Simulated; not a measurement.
# C2H6AlF: the cost of one run

All numbers are computed with an electronic-structure code, driven from Python. Level of theory: PBE0/def2-SVP.

### Step 1. The system

Bond lengths: C1–C2 1.519 Å, C2–Al3 1.986 Å, Al3–F4 1.746 Å, C1–H5 1.161 Å, C1–H6 1.113 Å, C1–H7 1.088 Å, C2–H8 1.096 Å, C2–H9 1.082 Å, Al3–H10 1.617 Å. Angles (14 of 15 angles, heavy atoms first): C1–C2–Al3 109.6°, C2–Al3–F4 123.0°, C1–C2–H8 107.7°, C1–C2–H9 111.8°, Al3–C2–H8 109.1°, Al3–C2–H9 109.5°, C2–C1–H5 106.7°, C2–C1–H6 111.4°, C2–C1–H7 114.3°, C2–Al3–H10 119.4°, F4–Al3–H10 117.5°, H8–C2–H9 109.2°, H5–C1–H6 103.0°, H5–C1–H7 108.4°.

No structure file is read: the coordinates are typed or built in the script.

### Step 2. The script

Contents of c2h6alf_freq.py:

```python
import dft as az
from ase import Atoms
from ase.thermochemistry import IdealGasThermo
import numpy as np


def main() -> None:
    atoms = Atoms(["C", "C", "Al", "F", "H", "H", "H", "H", "H", "H"], positions=[
        (0.3004, 1.2357, -0.0991),
        (-0.6546, 0.1041, 0.2419),
        (0.227, -1.6409, -0.11),
        (-0.5281, -3.1757, 0.2405),
        (-0.281, 2.2257, 0.071),
        (0.5256, 1.262, -1.1883),
        (1.2023, 1.2587, 0.5098),
        (-0.8895, 0.1774, 1.31),
        (-1.5716, 0.167, -0.3282),
        (1.7526, -1.6651, -0.6446),
    ])
    system = az.Crystal.molecule_from_ase(atoms)

    setup = (
        system.calculation()
        .basis(gaussian="def2-SVP")
        .functional("PBE0")
        .accuracy("medium")
    )
    symbols = [site.symbol for site in system.cartesian_sites]
    start = np.array([site.position_ang for site in system.cartesian_sites], dtype=float)
    def progress(event):
        if event["event"] == "relax_step":
            row = event["data"]
            print(f"step {row['step']:3d}  E = {row['lagrangian_ev']:.6f} eV  largest force component {row['allowed_force_max_ev_ang']:.4f} eV/A")


    data = setup.relax(force_tolerance=0.003).session().plan().execute(on_event=progress).report
    end = np.array(data["positions_ang"])

    print("final positions (A) and the move of each atom")
    for symbol, xyz, old in zip(symbols, end, start):
        print(f"{symbol:2s} {xyz[0]:10.5f} {xyz[1]:10.5f} {xyz[2]:10.5f}   {np.linalg.norm(xyz - old):7.4f}")

    minimum = az.Crystal.molecule()
    for symbol, place in zip(symbols, end):
        minimum = minimum.atom(symbol, place.tolist())
    vibrating = (
        minimum.calculation()
        .basis(gaussian="def2-SVP")
        .functional("PBE0")
        .accuracy("medium")
        .phonons(temperatures=(100, 500, 100))
    )
    vib = vibrating.run().report["vibrations"]
    sums = vib["harmonic_sums"]
    modes = [m["omega_inv_cm"] for m in sums["modes_at_gamma"] if m["rigid_motion"] == "no"]
    for number, w in enumerate(modes, start=1):
        print(f"mode {number:2d} {w:9.1f} 1/cm {w / 8065.544 * 1000:8.2f} meV")
    print("imaginary modes:", sum(w < 0 for w in modes), " zero-point energy:", round(sums["zero_point_energy_ev"], 4), "eV")
    gas = IdealGasThermo(vib_energies=[w / 8065.544 for w in modes if w > 0], geometry="linear" if len(modes) == 3 * len(symbols) - 5 else "nonlinear",
                         atoms=Atoms(symbols, positions=end), symmetrynumber=1, spin=0.0)
    print(f"H(298 K) - E = {gas.get_enthalpy(298.15, verbose=False):.4f} eV")
    print(f"S(298 K, 1 bar) = {96485.33 * gas.get_entropy(298.15, 1e5, verbose=False):.1f} J/(mol K) with symmetry number 1")


if __name__ == "__main__":
    main()
```

### Step 3. The calls as engine input

The package turns the script's settings into the engine's input (first run):

```yaml
crystal:
  periodic: [false, false, false]
  atoms:
    - { symbol: C, position_ang: [0.3004, 1.2357, -0.0991] }
    - { symbol: C, position_ang: [-0.6546, 0.1041, 0.2419] }
    - { symbol: Al, position_ang: [0.227, -1.6409, -0.11] }
    - { symbol: F, position_ang: [-0.5281, -3.1757, 0.2405] }
    - { symbol: H, position_ang: [-0.281, 2.2257, 0.071] }
    - { symbol: H, position_ang: [0.5256, 1.262, -1.1883] }
    - { symbol: H, position_ang: [1.2023, 1.2587, 0.5098] }
    - { symbol: H, position_ang: [-0.8895, 0.1774, 1.31] }
    - { symbol: H, position_ang: [-1.5716, 0.167, -0.3282] }
    - { symbol: H, position_ang: [1.7526, -1.6651, -0.6446] }
accuracy: medium
basis:
  gaussian:
    orbitals: def2-SVP
hamiltonian:
  xc: pbe0
relax:
  f_tol: 0.003
```

### Step 4. The run

The run is started by

```console
$ python c2h6alf_freq.py
```

**Question.** How long does this script take on 1 thread of Intel Xeon Platinum 8488C (Sapphire Rapids), shared host, and how much memory does it need?

About 2.4 min, with a peak of 0.3 GiB.
